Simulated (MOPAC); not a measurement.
# SiNH4SF (SMILES N[SiH](F)S) at PM7

What is the vertical ionisation energy of SiNH4SF at PM7? 

Program for the calculation: MOPAC 23.2.5.

8 further runs of the same task are left out: 8 set aside as unsound or not needed.

## 1. Starting point

The species is SiNH4SF (8 atoms), meant as a singlet with charge 0. SMILES: `N[SiH](F)S`. Geometry: optimised at PM7. This is one conformer, not always the lowest.

Bond lengths: N1–Si2 1.745 Å, Si2–F3 1.583 Å, Si2–S4 2.127 Å, N1–H5 1.010 Å, N1–H6 1.013 Å, Si2–H7 1.469 Å, S4–H8 1.354 Å. Angles: N1–Si2–F3 113.1°, N1–Si2–S4 107.8°, F3–Si2–S4 107.1°, N1–Si2–H7 107.5°, F3–Si2–H7 107.6°, S4–Si2–H7 113.9°, Si2–N1–H5 122.0°, Si2–N1–H6 120.8°, Si2–S4–H8 102.4°, H5–N1–H6 111.1°.

## 2. The harmonic vibrations at PM7

The input, mol.mop:

```
pm7 force thermo(298,398,100) threads=1 aux(precision=6)
FH4NSSi, PM7

N     -0.925166 +1     0.990460 +1     0.415386 +1
Si     0.386977 +1    -0.143550 +1     0.222488 +1
F      1.671528 +1     0.500552 +1    -0.441869 +1
S     -0.278056 +1    -1.691712 +1    -1.076409 +1
H     -1.012509 +1     1.573383 +1     1.235229 +1
H     -1.355676 +1     1.428170 +1    -0.389814 +1
H      0.766315 +1    -0.611508 +1     1.562698 +1
H      0.829487 +1    -1.949466 +1    -1.811527 +1
```

The run is started by

```console
$ mopac mol.mop
```

mol.out:

```text
MOPAC v23.2.5
PM7 CALCULATION RESULTS
[...]
           Empirical Formula: H4 N Si F S  =     8 atoms
      MOLECULAR POINT GROUP   :   C1
[...]
 DIPOLE           X         Y         Z       TOTAL
 POINT-CHG.    -0.475    -1.244     1.119     1.739
 HYBRID        -0.457     1.624    -0.459     1.748
 SUM           -0.932     0.380     0.660     1.204
          GRADIENT NORM =   0.05488
[...]
          ZERO POINT ENERGY      27.077 KCAL/MOL
[...]
 FREQUENCY            92.64         S 4 -- H 8         +24.4% (106.2%)      0.3%
[...]
 FREQUENCY           188.50         N 1 -- Si2         +28.0% (222.2%)      2.1%
[...]
 FREQUENCY          2297.32         Si2 -- H 7         +99.5% (100.0%)    100.0%
[...]
 FREQUENCY          2483.44         S 4 -- H 8         +99.9% (100.0%)    100.0%
[...]
 FREQUENCY          2742.23         N 1 -- H 6         +59.5% ( 78.9%)     98.7%
[...]
 FREQUENCY          2785.50         N 1 -- H 5         +60.5% ( 76.5%)     98.6%
[...]
   TEMP. (K)   PARTITION FUNCTION   H.O.F.    ENTHALPY  HEAT CAPACITY ENTROPY
                                   KCAL/MOL   CAL/MOLE    CAL/K/MOL  CAL/K/MOL
 298.00  VIB.     0.1747D+02                  2290.0031    15.3143    13.3693
         ROT.     0.1235D+06                   888.2803     2.9808    26.2780
         INT.     0.2157D+07                  3178.2834    18.2951    39.6472
         TRA.     0.9262D+27                  1480.4672     4.9680    39.6306
         TOT.                     -124.218    4658.7506    23.2631    79.2778
 298.00  VIB.     0.1747D+02                  2290.0031    15.3143    13.3693
         ROT.     0.1235D+06                   888.2803     2.9808    26.2780
[...]
           FORCE CONSTANT IN CARTESIAN COORDINATES (Millidynes/A)
    ATOM   CHEMICAL       X               Y               Z
   NUMBER   SYMBOL  FORCE CONSTANT  FORCE CONSTANT  FORCE CONSTANT
      1       N        7.082611        1.121492        5.897195
      2      Si        6.213159        5.827629        4.637758
      3       F        1.083046        4.639055        0.365081
      4       S        2.624766        2.001568        2.129810
      5       H        1.870439        0.143435        3.278085
      6       H        1.829063        0.673988        2.801661
      7       H        0.581837        0.911893        2.195181
      8       H        2.295210        1.112802        0.474819
[...]
 * JOB ENDED NORMALLY *
[...]
```

It took 0.34 s on 1 thread of Intel Xeon Platinum 8259CL at 2.50GHz (Skylake/Cascade Lake), shared host.

## 3. The doublet cation: the energy at PM7

The input, fh4nssi.mop:

```
PM7 DOUBLET 1SCF DISP CHARGE=1 AUX(PRECISION=9) THREADS=1
energy of FH4NSSi

N     -0.925166 1     0.990460 1     0.415386 1
Si     0.386977 1    -0.143550 1     0.222488 1
F      1.671528 1     0.500552 1    -0.441869 1
S     -0.278056 1    -1.691712 1    -1.076409 1
H     -1.012509 1     1.573383 1     1.235229 1
H     -1.355676 1     1.428170 1    -0.389814 1
H      0.766315 1    -0.611508 1     1.562698 1
H      0.829487 1    -1.949466 1    -1.811527 1
```

The run is started by

```console
$ mopac fh4nssi.mop
```

fh4nssi.out:

```text
MOPAC v23.2.5
PM7 CALCULATION RESULTS
[...]
           Empirical Formula: H4 N Si F S  =     8 atoms
      MOLECULAR POINT GROUP   :   C1
[...]
     SCF FIELD WAS ACHIEVED
[...]
                              SUM =         88.92028 KCAL/MOL = FINAL HEAT OF FORMATION
          TOTAL ENERGY            =       -978.27606 EV
          ELECTRONIC ENERGY       =      -2438.94782 EV
          CORE-CORE REPULSION     =       1460.67175 EV
          COSMO AREA              =        117.49 SQUARE ANGSTROMS
          COSMO VOLUME            =        106.80 CUBIC ANGSTROMS
          IONIZATION POTENTIAL    =         15.039664 EV
          ALPHA SOMO LUMO (EV)    =        -15.040 -7.506
          BETA  SOMO LUMO (EV)    =        -15.047 -8.977
          NO. OF ALPHA ELECTRONS  =         13
          NO. OF BETA  ELECTRONS  =         12
          MOLECULAR WEIGHT        =         97.1822         POINT GROUP:  C1
[...]
                             CARTESIAN COORDINATES
   1    N       -0.925166000     0.990460000     0.415386000
   2   Si        0.386977000    -0.143550000     0.222488000
   3    F        1.671528000     0.500552000    -0.441869000
   4    S       -0.278056000    -1.691712000    -1.076409000
   5    H       -1.012509000     1.573383000     1.235229000
   6    H       -1.355676000     1.428170000    -0.389814000
   7    H        0.766315000    -0.611508000     1.562698000
   8    H        0.829487000    -1.949466000    -1.811527000
           Empirical Formula: H4 N Si F S  =     8 atoms
      MOLECULAR POINT GROUP   :   C1
[...]
              NET ATOMIC CHARGES AND DIPOLE CONTRIBUTIONS
  ATOM NO.   TYPE          CHARGE      No. of ELECS.   s-Pop       p-Pop       d-Pop
    1          N          -0.674386        5.6744     1.54297     4.13141
    2         Si           0.405261        3.5947     0.81378     2.50126     0.27970
    3          F          -0.304292        7.3043     1.92434     5.37995
    4          S           0.618795        5.3812     1.83628     3.41502     0.12991
    5          H           0.332210        0.6678     0.66779
    6          H           0.306295        0.6937     0.69370
    7          H           0.159560        0.8404     0.84044
    8          H           0.156557        0.8434     0.84344
 DIPOLE           X         Y         Z       TOTAL
 POINT-CHG.    -2.906    -4.868    -0.739     5.717
 HYBRID         0.578     1.295    -1.075     1.780
 SUM           -2.327    -3.573    -1.814     4.634
[...]
                    (S**2)  =    0.777724
[...]
 * JOB ENDED NORMALLY *
[...]
```

Run time: 0.06 s. Hardware: 1 thread of Intel Xeon Platinum 8259CL at 2.50GHz (Skylake/Cascade Lake), shared host.

## 4. What came out

Level: PM7.

| quantity | value |
| --- | --- |
| run 2, PM7: heat of formation | -124.2 kcal/mol |
| run 2, PM7: lowest harmonic wavenumber | 93 cm⁻¹ |
| run 2, PM7: highest harmonic wavenumber | 2786 cm⁻¹ |
| run 2, PM7: zero-point energy | 113.3 kJ/mol |
| doublet cation: total energy | -35.95098 Eh |
| doublet cation: HOMO energy (over α and β) | -15.04 eV |
| doublet cation: LUMO energy (over α and β) | -8.98 eV |
| doublet cation: dispersion energy | -1.21 kJ/mol |
| doublet cation: heat of formation | 88.9 kcal/mol |
| doublet cation: ⟨S²⟩ | 0.778 |
| vertical ionisation energy (to the doublet cation) | 9.243 eV |

In words: The vertical ionisation energy comes to 9.24 eV (892 kJ/mol). All 18 modes (run 2, PM7) are real, so the shape is a minimum at this level.
